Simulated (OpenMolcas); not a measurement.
# InH2F (SMILES [F][InH2]): HF/ANO-RCC-VDZ (DKH2, RICD fitting, PCM dimethylsulfoxide), part 2 of 2

OpenMolcas 26.06. The steps go on from the part before.

## 3. The doublet anion

The input, mol.xyz:

```xyz
4

F     -1.573950    -0.670661     0.154676
In     0.180759     0.080312    -0.104390
H      1.426667    -1.049924     0.819741
H      0.127214     1.454453    -0.929515
```

The input, mol.inp:

```
&GATEWAY
  COORD=mol.xyz
  BASIS=ANO-RCC-VDZ
  GROUP=NoSym
  RICD
  ACD
  RF-INPUT
  PCM-Model
  Solvent=dimethylsulfoxide
  End of RF-Input
>>> EXPORT MOLCAS_MAXITER=50
>>> Do While

&SEWARD

&SCF
  UHF
  CHARGE=-1
  SPIN=2
  PRORBITALS=1 1

&SLAPAF
>>> EndDo
```

The run is started by

```sh
$ export MOLCAS_MEM=1860
$ pymolcas mol.inp > mol.log
```

Output:

```text
--- Start Module: gateway ---

                                              &GATEWAY

                       available to each process: 1.9 GB of memory, 1 thread

++    Symmetry information:
      ---------------------

                    Character Table for C1

                             E
                    a        1  x, y, xy, Rz, z, xz, Ry, yz, Rx, I
--

++    Basis set information:
      ----------------------

      Basis set label: F.ANO-RCC...3S2P.

      Electronic valence basis set:
      ------------------
      Associated Effective Charge   9.000000 au
      Associated Actual Charge      9.000000 au
      Nuclear Model: Point charge

      Shell  nPrim  nBasis  Cartesian Spherical Contaminant
         s      14       3        X
         p       9       2        X

      Basis set label: IN.ANO-RCC...6S5P2D.

      Electronic valence basis set:
      ------------------
      Associated Effective Charge  49.000000 au
      Associated Actual Charge     49.000000 au
      Nuclear Model: Point charge

      Shell  nPrim  nBasis  Cartesian Spherical Contaminant
         s      22       6        X
         p      19       5        X
         d      13       2                 X

      Basis set label: H.ANO-RCC...2S.

      Electronic valence basis set:
      ------------------
      Associated Effective Charge   1.000000 au
      Associated Actual Charge      1.000000 au
      Nuclear Model: Point charge

      Shell  nPrim  nBasis  Cartesian Spherical Contaminant
         s       8       2        X
--

++    Molecular structure info:
      -------------------------

                    ************************************************
                    **** Cartesian Coordinates / bohr, angstrom ****
                    ************************************************

     Center  Label                x              y              z                     x              y              z
        1      F1              -2.974334      -1.267366       0.292295             -1.573950      -0.670661       0.154676
        2      IN2              0.341585       0.151768      -0.197269              0.180759       0.080312      -0.104390
        3      H3               2.696010      -1.984069       1.549086              1.426667      -1.049924       0.819741
        4      H4               0.240400       2.748518      -1.756529              0.127214       1.454453      -0.929515

                    ***************************************
                    *    InterNuclear Distances / bohr    *
                    ***************************************

               1 F1            2 IN2           3 H3            4 H4
    1 F1       0.000000
    2 IN2      3.639908        0.000000
    3 H3       5.852007        3.626964        0.000000
    4 H4       5.537103        3.030617        6.273315        0.000000

                    *******************************************
                    *    InterNuclear Distances / angstrom    *
                    *******************************************

               1 F1            2 IN2           3 H3            4 H4
    1 F1       0.000000
    2 IN2      1.926157        0.000000
    3 H3       3.096749        1.919307        0.000000
    4 H4       2.930109        1.603734        3.319696        0.000000
--

            Nuclear Potential Energy            154.15787380 au

--- Stop Module: gateway /rc=_RC_ALL_IS_WELL_ ---
--- Module gateway spent 1 second ---

>>> EXPORT MOLCAS_MAXITER = 50

--- Start Module: seward ---

                                              &SEWARD

                       available to each process: 1.9 GB of memory, 1 thread

               SEWARD will generate:
                  Multipole Moment integrals up to order  2
                  Kinetic Energy integrals
                  Nuclear Attraction integrals (point charge)
                  One-Electron Hamiltonian integrals
                  Velocity integrals
                  Relativistic Douglas-Kroll-Hess integrals:
                    - Parametrization         : EXP
                    - DKH order of Hamiltonian: 2
                    - DKH order of Properties : 0
                         - multipole moment operators
                         - electric potential operators
                         - contact operators
                  Reaction Field integrals (PCM)
                  Orbital angular momentum around ( -0.1052  -0.0432  -0.1275 )
                  Velocity quadrupole around ( -0.1052  -0.0432  -0.1275 )
                  Atomic mean-field integrals
                  RI decomposed two-electron repulsion integrals stored Cholesky style
                   - aCD auxiliary basis
                   - CD Threshold:   1.00E-04

                   Integrals are discarded if absolute value <: 1.00E-14
                   Integral cutoff threshold is set to       <: 1.00E-16

            Nuclear Potential Energy            154.15787380 au

      Basis set specifications :
      Symmetry species         a
      Basis functions           44

--- Stop Module: seward /rc=_RC_ALL_IS_WELL_ ---
--- Module seward spent 3 seconds ---

--- Start Module: scf ---

                                                &SCF

                       available to each process: 1.9 GB of memory, 1 thread

++    Input section:
      --------------

      Header of the integral files:

[... 61 lines left out ...]
++ Convergence information
[... 35 lines left out ...]
 *                                             SCF/KS-DFT Program, Final results                                             *
[... 187 lines left out ...]
      Dipole Moment (debye):
[... 86 lines left out ...]
 Convergence criterion on step/parameter<=: 3.0E-04
[... 35 lines left out ...]
Iter      Energy       Change     Norm      Max    Element    Max     Element     Final Energy Update Update   Index
[... 85 lines left out ...]
Iter      Energy       Change     Norm      Max    Element    Max     Element     Final Energy Update Update   Index
[... 67 lines left out ...]
Iter      Energy       Change     Norm      Max    Element    Max     Element     Final Energy Update Update   Index
[... 68 lines left out ...]
Iter      Energy       Change     Norm      Max    Element    Max     Element     Final Energy Update Update   Index
[... 69 lines left out ...]
Iter      Energy       Change     Norm      Max    Element    Max     Element     Final Energy Update Update   Index
[... 70 lines left out ...]
Iter      Energy       Change     Norm      Max    Element    Max     Element     Final Energy Update Update   Index
[... 71 lines left out ...]
Iter      Energy       Change     Norm      Max    Element    Max     Element     Final Energy Update Update   Index
[... 72 lines left out ...]
Iter      Energy       Change     Norm      Max    Element    Max     Element     Final Energy Update Update   Index
[... 70 lines left out ...]
Iter      Energy       Change     Norm      Max    Element    Max     Element     Final Energy Update Update   Index
[... 70 lines left out ...]
Iter      Energy       Change     Norm      Max    Element    Max     Element     Final Energy Update Update   Index
[... 70 lines left out ...]
Iter      Energy       Change     Norm      Max    Element    Max     Element     Final Energy Update Update   Index
[... 70 lines left out ...]
Iter      Energy       Change     Norm      Max    Element    Max     Element     Final Energy Update Update   Index
[... 70 lines left out ...]
Iter      Energy       Change     Norm      Max    Element    Max     Element     Final Energy Update Update   Index
[... 70 lines left out ...]
Iter      Energy       Change     Norm      Max    Element    Max     Element     Final Energy Update Update   Index
[... 70 lines left out ...]
Iter      Energy       Change     Norm      Max    Element    Max     Element     Final Energy Update Update   Index
[... 70 lines left out ...]
Iter      Energy       Change     Norm      Max    Element    Max     Element     Final Energy Update Update   Index
[... 70 lines left out ...]
Iter      Energy       Change     Norm      Max    Element    Max     Element     Final Energy Update Update   Index
[... 70 lines left out ...]
Iter      Energy       Change     Norm      Max    Element    Max     Element     Final Energy Update Update   Index
[... 70 lines left out ...]
Iter      Energy       Change     Norm      Max    Element    Max     Element     Final Energy Update Update   Index
[... 70 lines left out ...]
Iter      Energy       Change     Norm      Max    Element    Max     Element     Final Energy Update Update   Index
[... 70 lines left out ...]
Iter      Energy       Change     Norm      Max    Element    Max     Element     Final Energy Update Update   Index
[... 70 lines left out ...]
Iter      Energy       Change     Norm      Max    Element    Max     Element     Final Energy Update Update   Index
[... 70 lines left out ...]
Iter      Energy       Change     Norm      Max    Element    Max     Element     Final Energy Update Update   Index
[... 70 lines left out ...]
Iter      Energy       Change     Norm      Max    Element    Max     Element     Final Energy Update Update   Index
[... 70 lines left out ...]
Iter      Energy       Change     Norm      Max    Element    Max     Element     Final Energy Update Update   Index
[... 70 lines left out ...]
Iter      Energy       Change     Norm      Max    Element    Max     Element     Final Energy Update Update   Index
[... 70 lines left out ...]
Iter      Energy       Change     Norm      Max    Element    Max     Element     Final Energy Update Update   Index
[... 70 lines left out ...]
Iter      Energy       Change     Norm      Max    Element    Max     Element     Final Energy Update Update   Index
[... 70 lines left out ...]
Iter      Energy       Change     Norm      Max    Element    Max     Element     Final Energy Update Update   Index
[... 70 lines left out ...]
Iter      Energy       Change     Norm      Max    Element    Max     Element     Final Energy Update Update   Index
[... 70 lines left out ...]
Iter      Energy       Change     Norm      Max    Element    Max     Element     Final Energy Update Update   Index
[... 70 lines left out ...]
Iter      Energy       Change     Norm      Max    Element    Max     Element     Final Energy Update Update   Index
[... 23 lines left out ...]
  Geometrical information of the final structure
[... 15 lines left out ...]
 * Nuclear coordinates of the final structure / angstrom *
[... 134 lines left out ...]
                               UHF SCF        iterations: Energy and convergence statistics
[... 15 lines left out ...]
 *                                                       Final Results                                                       *
[... 69 lines left out ...]
          Orbital           11        12        13        14        15        16        17        18        19        20
          Energy          -17.3120  -17.3115  -17.3110  -17.3098  -17.3095   -5.2774   -3.5586   -3.5578   -3.5546   -1.4339
          Occ. No.          1.0000    1.0000    1.0000    1.0000    1.0000    1.0000    1.0000    1.0000    1.0000    1.0000

          Orbital           21        22        23        24        25        26        27        28        29        30
          Energy           -0.9958   -0.9952   -0.9899   -0.9898   -0.9872   -0.5616   -0.5306   -0.5250   -0.4493   -0.3539
          Occ. No.          1.0000    1.0000    1.0000    1.0000    1.0000    1.0000    1.0000    1.0000    1.0000    1.0000

          Orbital           31        32        33        34        35        36
          Energy            0.0553    0.1325    0.1638    0.2257    0.3967    0.4021
          Occ. No.          0.0000    0.0000    0.0000    0.0000    0.0000    0.0000

--

++    Molecular charges:
      ------------------

      Mulliken charges per centre and basis function type
      ---------------------------------------------------

                            F1                      IN2                     H3                      H4
                     alpha        beta       alpha        beta       alpha        beta       alpha        beta
      1s           1.0000      1.0000      1.0000      1.0000      0.7102      0.6582      0.7102      0.6579
      2s           0.9950      0.9946      1.0000      1.0000     -0.0048      0.0021     -0.0049      0.0021
      2px          0.9637      0.9630      1.0000      1.0000      0.0000      0.0000      0.0000      0.0000
[... 31 lines of this table left out ...]
      Charge           -0.8725                  0.6035                 -0.3657                 -0.3653

      Total electronic charge=   61.000000

      Total            charge=   -1.000000
--

++    Static properties:
      ------------------

      LoProp Charges per center

                   F1       IN2      H3       H4
      Nuclear      9.0000  49.0000   1.0000   1.0000
      Electronic  -9.7954 -48.7881  -1.2083  -1.2082

      Total       -0.7954   0.2119  -0.2083  -0.2082
--

++    Natural Bond Order analysis
      ---------------------------
      Based on LoProp computed density
      -------------------------------------------------------------------------------------
      Atom A       Atom B       Bond Order
      -------------------------------------------------------------------------------------
      NBO located      0.947 non-bonded electrons on atom F1
      NBO located      1.000 non-bonded electrons on atom F1
      NBO located      1.004 non-bonded electrons on atom F1
      NBO located      1.009 non-bonded electrons on atom F1
      NBO located      0.994 non-bonded electrons on atom IN2
      NBO located      1.002 non-bonded electrons on atom IN2
      NBO located      0.997 non-bonded electrons on atom IN2
      NBO located      0.997 non-bonded electrons on atom IN2
      NBO located      0.997 non-bonded electrons on atom IN2
      NBO located      0.998 non-bonded electrons on atom IN2
      NBO located      0.998 non-bonded electrons on atom IN2
      NBO located      1.000 non-bonded electrons on atom IN2
      NBO located      1.000 non-bonded electrons on atom IN2
      NBO located      1.000 non-bonded electrons on atom IN2
      NBO located      1.000 non-bonded electrons on atom IN2
      NBO located      1.000 non-bonded electrons on atom IN2
      NBO located      1.000 non-bonded electrons on atom IN2
      NBO located      1.000 non-bonded electrons on atom IN2
      NBO located      1.000 non-bonded electrons on atom IN2
      NBO located      1.000 non-bonded electrons on atom IN2
      NBO located      1.000 non-bonded electrons on atom IN2
      NBO located      1.000 non-bonded electrons on atom IN2
      NBO located      1.000 non-bonded electrons on atom IN2
      NBO located      1.000 non-bonded electrons on atom IN2
      NBO located      1.000 non-bonded electrons on atom IN2
      NBO located      1.000 non-bonded electrons on atom IN2
      NBO located      1.000 non-bonded electrons on atom IN2
      The remaining    3.986 electrons are to be considered as diffuse
--

++    Molecular orbitals:
      -------------------

      Title: Natural orbitals

      Molecular orbitals for symmetry species 1: a

          Some orbital energies have been scaled by powers of 10, the power is written right after the orbital index

          Orbital            1 (1)     2         3         4         5         6         7         8         9        10
          Energy         -103.1364 -157.7614 -141.4649 -141.4650 -141.4646  -31.3496  -26.1578  -25.8536  -25.8315  -25.8437
          Occ. No.          2.0000    2.0000    2.0000    2.0000    2.0000    2.0000    2.0000    2.0000    2.0000    2.0000

          Orbital           11        12        13        14        15        16        17        18        19        20
          Energy          -17.2497  -17.2863  -17.3049  -17.2670  -17.2866   -3.5120   -2.7461   -2.3529   -3.4350   -1.8098
          Occ. No.          2.0000    2.0000    2.0000    2.0000    2.0000    2.0000    2.0000    2.0000    2.0000    2.0000

          Orbital           21        22        23        24        25        26        27        28        29        30
          Energy           -2.8246   -1.5451   -0.5904   -2.1381   -0.7829   -0.5395   -0.3804   -0.9049   -0.9885   -0.5308
          Occ. No.          2.0000    2.0000    2.0000    2.0000    2.0000    2.0000    1.9999    1.9999    1.9999    1.9995

          Orbital           31        32        33        34        35        36        37        38        39        40
          Energy           -0.0991    0.5593    0.3221    0.2884    0.4590    0.7462    0.6944    0.8510    0.8786    1.5017
          Occ. No.          1.0000    0.0005    0.0001    0.0001    0.0001    0.0000    0.0000    0.0000    0.0000    0.0000

          Orbital           41        42        43        44
          Energy            0.5556    0.7657    0.5941    1.0219
          Occ. No.          0.0000    0.0000    0.0000    0.0000

--

++    Molecular properties:
      ---------------------

      Charge (e):
                      =   -1.0000
      Dipole Moment (debye):
      Origin of the operator (angstrom)=    0.0554   -0.3284   -0.4510
                   X=  4.1189E+00               Y= -7.6576E-01               Z= -4.1667E+00           Total=  5.9087E+00
      Center of Charge (angstrom)
                     X=   -0.80211864               Y=   -0.16893964               Z=    0.41651681
      Quadrupole Moment (debye*angstrom):
      Origin of the operator (angstrom)=    0.0554   -0.3284   -0.4510
                  XX= -4.7968E+01              XY= -1.5880E+00              XZ=  1.7001E+00              YY= -4.1982E+01
                  YZ=  1.7779E+00              ZZ= -4.0980E+01
      In traceless form (debye*angstrom)
                  XX= -6.4864E+00              XY= -2.3821E+00              XZ=  2.5502E+00              YY=  2.4916E+00
                  YZ=  2.6668E+00              ZZ=  3.9948E+00
--

--- Stop Module: last_energy /rc=_RC_ALL_IS_WELL_ ---
--- Module last_energy spent 4 seconds ---

>>> END DO

.##################.
.# Happy landing! #.
.##################.

    Timing: Wall=367.93 User=326.50 System=40.44
```

It took 6.2 min on 1 thread of Arm Neoverse V1, shared host; peak memory 0.34 GiB.

The path in brief:

| step | energy from the first frame kept (eV) | largest force (eV/Å) |
| --- | --- | --- |
| 0 | 0.0000 | 4.3994 |
| 2 | -0.8457 | 2.7092 |
| 4 | -1.2957 | 1.0106 |
| 6 | -1.3547 | 0.2255 |
| 8 | -1.3597 | 0.3094 |
| 10 | -1.3584 | 0.1938 |
| 12 | -1.3552 | 0.1040 |
| 14 | -1.3571 | 0.1240 |
| 16 | -1.3574 | 0.1364 |
| 18 | -1.3561 | 0.0961 |
| 20 | -1.3554 | 0.0971 |
| 22 | -1.3564 | 0.1078 |
| 24 | -1.3562 | 0.1003 |
| 26 | -1.3559 | 0.0993 |
| 28 | -1.3556 | 0.0959 |
| 30 | -1.3555 | 0.0970 |
| 31 | -1.3555 | 0.0984 |

After the run. Bond lengths: F1–In2 2.158 Å, In2–H3 1.795 Å, In2–H4 1.794 Å. Angles: F1–In2–H3 97.4°, F1–In2–H4 97.6°, H3–In2–H4 107.1°.

## 4. Summary of results

The summary covers parts 1 to 2.

At HF/ANO-RCC-VDZ (DKH2, RICD fitting, PCM dimethylsulfoxide):

```
                                                              quantity           value
                                singlet InH2F: total energy at the end  -5977.79812 Eh
                                          singlet InH2F: dipole moment          5.97 D
                                            singlet InH2F: HOMO energy       -12.08 eV
                                            singlet InH2F: LUMO energy         0.95 eV
                                          singlet InH2F: HOMO–LUMO gap        13.03 eV
                                doublet anion: total energy at the end  -5977.89848 Eh
                     doublet anion: HOMO energy (highest over α and β)        -6.97 eV
                      doublet anion: LUMO energy (lowest over α and β)         1.51 eV
                                                   doublet anion: ⟨S²⟩           0.752
adiabatic electron affinity (to the doublet anion, no zero-point term)        2.731 eV
```

The adiabatic electron affinity (to the doublet anion, no zero-point term) is 2.73 eV (63 kcal/mol). The optimisation (singlet InH2F) took 36 steps and changed the energy by -0.452 eV. The optimisation (doublet anion) took 31 steps and changed the energy by -1.356 eV. Mulliken charges (doublet anion) run from -0.87 on F1 to +0.60 on In2.
